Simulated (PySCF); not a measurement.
# C₈H₇N: a tour of settings, part 2 of 2

PySCF 2.14.0. Atoms count from 0.

### 5 TDDFT and polarisability: PBE0/def2-SVPD

What the job is given:

```
{"job": {"kind": "uv", "xc": "PBE0", "basis": "def2-SVPD", "nstates": 25, "ntriplets": 2, "tda": true, "grid": 4}, "charge": 0, "multiplicity": 1}
C     -1.726926     2.271687     0.311585
C     -1.037474     1.295680     0.192606
C     -0.227246     0.143334     0.038857
C     -0.884140    -1.150093    -0.033697
C     -2.202938    -1.312108     0.023189
C      1.122908     0.297433    -0.040941
C      2.110730    -0.819100    -0.216797
C      1.670969     1.591957     0.037054
N      2.155927     2.631519     0.096246
H     -2.319503     3.130839     0.417205
H     -0.236594    -2.008540    -0.143266
H     -2.868913    -0.471788     0.130560
H     -2.653893    -2.287798    -0.036518
H      1.934277    -1.345035    -1.155442
H      3.123552    -0.422185    -0.231743
H      2.031667    -1.536859     0.599690
```

Level: TDA PBE0/def2-SVPD, vertical, gas phase, core orbitals frozen in the response.

Output:

```text
coarse grid: 14096 points
cycle   1  E = -362.8773976974  dE =  1.314e+00  |g| = 5.030e-01  |ddm| = 2.110e+01
cycle   2  E = -362.7318419847  dE =  1.456e-01  |g| = 9.526e-01  |ddm| = 4.040e+00
cycle   3  E = -362.9337988185  dE = -2.020e-01  |g| = 1.981e-01  |ddm| = 2.305e+00
cycle   4  E = -362.9430391053  dE = -9.240e-03  |g| = 5.342e-02  |ddm| = 6.485e-01
cycle   5  E = -362.9434653803  dE = -4.263e-04  |g| = 3.456e-02  |ddm| = 1.565e-01
cycle   6  E = -362.9437508754  dE = -2.855e-04  |g| = 6.234e-03  |ddm| = 9.446e-02
cycle   7  E = -362.9437603218  dE = -9.446e-06  |g| = 1.383e-03  |ddm| = 2.174e-02
final grid: 366696 points
cycle   8  E = -362.9978348958  dE = -5.695e-05  |g| = 6.538e-03  |ddm| = 3.448e-01
cycle   9  E = -362.9978353993  dE = -5.035e-07  |g| = 6.557e-03  |ddm| = 6.698e-02
cycle  10  E = -362.9978462224  dE = -1.082e-05  |g| = 1.193e-03  |ddm| = 1.974e-02
cycle  11  E = -362.9978465804  dE = -3.580e-07  |g| = 3.896e-04  |ddm| = 5.064e-03
cycle  12  E = -362.9978466099  dE = -2.949e-08  |g| = 2.178e-04  |ddm| = 1.330e-03
cycle  13  E = -362.9978466205  dE = -1.053e-08  |g| = 7.968e-05  |ddm| = 5.972e-04
cycle  14  E = -362.9978466218  dE = -1.396e-09  |g| = 1.818e-05  |ddm| = 1.995e-04
cycle  15  E = -362.9978466219  dE = -5.969e-11  |g| = 9.303e-06  |ddm| = 5.318e-05
converged SCF energy = -362.9978466219

Static polarisability (au): isotropic 106.535, principal 58.856 111.677 149.071

Singlet excitations
state   eV       nm        f      main configurations
  1   4.6607    266.0   0.00033   H-1->L 0.55, H-2->L 0.42
  2   4.7525    260.9   0.47201   H->L 0.73, H-2->L 0.12
  3   5.3415    232.1   0.41395   H-2->L 0.38, H-1->L 0.30, H->L 0.19
  4   5.6782    218.4   0.00024   H-3->L 0.97
  5   5.9963    206.8   0.00023   H->L+2 0.81, H->L+3 0.11
  6   6.1665    201.1   0.13499   H->L+1 0.75
  7   6.5863    188.2   0.01183   H-5->L 0.85
  8   6.6184    187.3   0.00858   H->L+3 0.70, H->L+2 0.13, H-5->L 0.09
  9   6.6894    185.3   0.00017   H-4->L 0.81
 10   6.8310    181.5   0.00339   H->L+6 0.23, H->L+4 0.19, H-1->L+1 0.17
 11   6.9183    179.2   0.00083   H-1->L+1 0.34, H-2->L+1 0.27, H->L+6 0.13
 12   6.9917    177.3   0.00072   H-6->L 0.91
 13   7.2776    170.4   0.00202   H->L+5 0.62, H-2->L+2 0.11, H-1->L+2 0.10
 14   7.3230    169.3   0.01180   H->L+4 0.61, H->L+6 0.20
 15   7.3819    168.0   0.05139   H-2->L+1 0.25, H-1->L+1 0.20, H-7->L 0.17
 16   7.4792    165.8   0.00003   H->L+6 0.38, H-2->L+2 0.17, H->L+5 0.14
 17   7.6710    161.6   0.13547   H-7->L 0.67
 18   7.8951    157.0   0.00005   H-8->L 0.94
 19   7.9400    156.2   0.01938   H->L+8 0.69
 20   8.0354    154.3   0.00107   H->L+7 0.81
 21   8.1093    152.9   0.00212   H-1->L+3 0.32, H-2->L+3 0.30, H->L+9 0.14
 22   8.1464    152.2   0.03131   H-2->L+3 0.30, H-1->L+3 0.30, H-1->L+2 0.15
 23   8.1811    151.5   0.00021   H->L+9 0.73, H->L+7 0.08
 24   8.4206    147.2   0.18514   H-1->L+4 0.23, H-2->L+4 0.15, H-1->L+2 0.11
 25   8.4324    147.0   0.00220   H-9->L 0.78

Triplet excitations (Tamm-Dancoff, eV): 2.3762 3.9543
```

It took 57 s on 1 thread of Arm Neoverse V2, shared host; peak memory 0.98 GiB.

This run: HOMO -7.06 eV, LUMO -2.42 eV; lowest singlet 4.66 eV.

### 6 Nuclear shieldings: BHandHLYP/IGLO-II

Settings changed since step 5:

```diff
@@ -1,2 +1,2 @@
-{"job": {"kind": "uv", "xc": "PBE0", "basis": "def2-SVPD", "nstates": 25, "ntriplets": 2, "tda": true, "grid": 4}, "charge": 0, "multiplicity": 1}
+{"job": {"kind": "nmr", "xc": "BHandHLYP", "basis": "IGLO-II", "pop": false}, "charge": 0, "multiplicity": 1}
 C     -1.726926     2.271687     0.311585
```

With the program's defaults for keys left out, this is: GIAO BHandHLYP/IGLO-II NMR shielding, non-relativistic, gas phase.

Output:

```text
coarse grid: 14096 points
cycle   1  E = -363.4790316802  dE =  1.683e+00  |g| = 5.519e-01  |ddm| = 3.490e+00
cycle   2  E = -363.4051323689  dE =  7.390e-02  |g| = 8.431e-01  |ddm| = 9.603e-01
cycle   3  E = -363.5588490760  dE = -1.537e-01  |g| = 1.081e-01  |ddm| = 6.030e-01
cycle   4  E = -363.5611396367  dE = -2.291e-03  |g| = 5.368e-02  |ddm| = 1.061e-01
cycle   5  E = -363.5617532847  dE = -6.136e-04  |g| = 1.868e-02  |ddm| = 4.058e-02
cycle   6  E = -363.5618292403  dE = -7.596e-05  |g| = 4.779e-03  |ddm| = 1.339e-02
cycle   7  E = -363.5618347982  dE = -5.558e-06  |g| = 1.342e-03  |ddm| = 3.916e-03
final grid: 138264 points
cycle   8  E = -363.5565420090  dE = -3.043e-05  |g| = 3.234e-03  |ddm| = 2.729e-02
cycle   9  E = -363.5565421997  dE = -1.907e-07  |g| = 3.234e-03  |ddm| = 4.649e-03
cycle  10  E = -363.5565444400  dE = -2.240e-06  |g| = 8.047e-04  |ddm| = 2.241e-03
cycle  11  E = -363.5565445735  dE = -1.336e-07  |g| = 2.498e-04  |ddm| = 5.925e-04
cycle  12  E = -363.5565445851  dE = -1.153e-08  |g| = 8.941e-05  |ddm| = 2.301e-04
cycle  13  E = -363.5565445869  dE = -1.840e-09  |g| = 3.643e-05  |ddm| = 7.609e-05
cycle  14  E = -363.5565445872  dE = -2.933e-10  |g| = 1.008e-05  |ddm| = 2.669e-05
converged SCF energy = -363.5565445872

GIAO shielding tensors (ppm)
atom      isotropic    diamagn.    paramagn.     s11        s22        s33       span
  0 C       91.822     266.167    -174.345     32.973     48.697    193.796    160.823
  1 C      111.089     266.329    -155.240     12.306     13.522    307.439    295.133
  2 C       45.261     250.971    -205.710    -73.316     60.219    148.881    222.197
  3 C       52.914     252.467    -199.553    -71.617     61.483    168.877    240.493
  4 C       55.914     252.406    -196.491    -56.685     53.355    171.073    227.758
  5 C       64.927     251.799    -186.872    -47.647     90.009    152.419    200.066
  6 C      171.270     243.014     -71.744    160.210    165.477    188.123     27.913
  7 C       66.428     261.474    -195.046    -58.802    -44.870    302.954    361.756
  8 N      -58.609     339.742    -398.350   -188.445   -186.789    199.408    387.853
  9 H       29.125      32.758      -3.632     25.142     26.056     36.178     11.036
 10 H       25.628      32.114      -6.485     22.969     22.992     30.924      7.956
 11 H       25.949      31.685      -5.736     23.216     24.058     30.573      7.356
 12 H       26.445      29.645      -3.200     24.224     25.555     29.554      5.330
 13 H       30.187      29.572       0.615     26.163     28.522     35.876      9.712
 14 H       30.241      28.348       1.892     25.383     29.845     35.494     10.111
 15 H       30.166      29.624       0.542     26.081     28.630     35.786      9.705
```

Wall time 26 s (1 thread of Arm Neoverse V2, shared host); peak memory 1.1 GiB.

Shifts follow as δ = σ(reference) − σ, with reference shieldings (ppm) from runs at the same level and on the same kind of geometry: ¹H TMS 32.33, ¹³C TMS 189.0, ¹⁵N NH3 266.0. The references are single molecules in the gas phase, so shifts against H2O, NH3, PH3, H3PO4 or CFCl3 are not on the usual liquid scales and can be off by tens of ppm. Atoms listed in one row are averaged.

```
        atoms                           environment  σ (ppm)  δ (ppm)
           C2       fully substituted alkene carbon     45.3    143.7
           C3                             alkene CH     52.9    136.1
           C4                  terminal =CH2 carbon     55.9    133.1
           C5       fully substituted alkene carbon     64.9    124.1
           C7                        nitrile carbon     66.4    122.6
           C0                terminal alkyne carbon     91.8     97.2
           C1                         alkyne carbon    111.1     77.9
           C6                 allylic methyl carbon    171.3     17.7
          H10              hydrogen on an alkene CH    25.63     6.70
          H11    hydrogen on a terminal =CH2 carbon    25.95     6.38
          H12    hydrogen on a terminal =CH2 carbon    26.44     5.88
           H9  hydrogen on a terminal alkyne carbon    29.13     3.20
H13, H14, H15  hydrogen on an allylic methyl carbon    30.20     2.13
           N8                      nitrile nitrogen    -58.6    324.6
```

### 7 Run by run: electronic excitations

Excitations and ground-state properties, with basis size and wall time:

```
                              run  lowest singlet (eV)  brightest (eV)      f  gap (eV)  α (Å³)  μ (D)  functions  time
HCTH407/def2-SVPD in acetonitrile                 4.13            4.67  0.574      2.94   22.77   5.99        236  31 s
                   PBE0/def2-SVPD                 4.66            4.75  0.472      4.64   15.79   4.36        236  57 s
```

### 8 Outcome

This closing draws on all 2 parts.

| quantity | value |
| --- | --- |
| lowest singlet (HCTH407/def2-SVPD) | 4.13 eV (300 nm), f = 0.000 |
| brightest single state of those computed | state 3, 4.67 eV, f = 0.574 |
| lowest triplet | 2.38 eV |
| ¹³C shifts against TMS (BHandHLYP/IGLO-II) | 143.7, 136.1, 133.1, 124.1, 122.6, 97.2, 77.9, 17.7 ppm |
| ¹H shifts against TMS (BHandHLYP/IGLO-II, means over atoms taken as alike) | 6.70, 6.38, 5.88, 3.20, 2.13 ppm |
| ¹⁵N shifts against NH3 (BHandHLYP/IGLO-II) | 324.6 ppm |
| range of the lowest singlet | 4.13 to 4.66 eV |
| property runs in this session | 5, of which 0 failed and 2 gave unsound results |

**Reading.** Single values in the summary come from the first run of each kind that ended normally (BHandHLYP/IGLO-II; HCTH407/def2-SVPD), which need not be the best level. The lowest singlet, at 4.13 eV, is HOMO−2→LUMO 0.99 and is dark; of the 6 states computed, the strongest absorption comes from state 3 at 4.67 eV. The lowest triplet lies 1.75 eV below the lowest singlet. At BHandHLYP/IGLO-II: The widest tensor belongs to N8: span 388 ppm, with a paramagnetic part of -398 ppm. The lowest singlet runs from 4.13 eV (HCTH407/def2-SVPD in acetonitrile) to 4.66 eV (PBE0/def2-SVPD), while the orbital gap spans 2.94 to 4.64 eV. The lowest state need not be the same one in every run. The runs solved for a few states only, so the brightest column depends on that window.
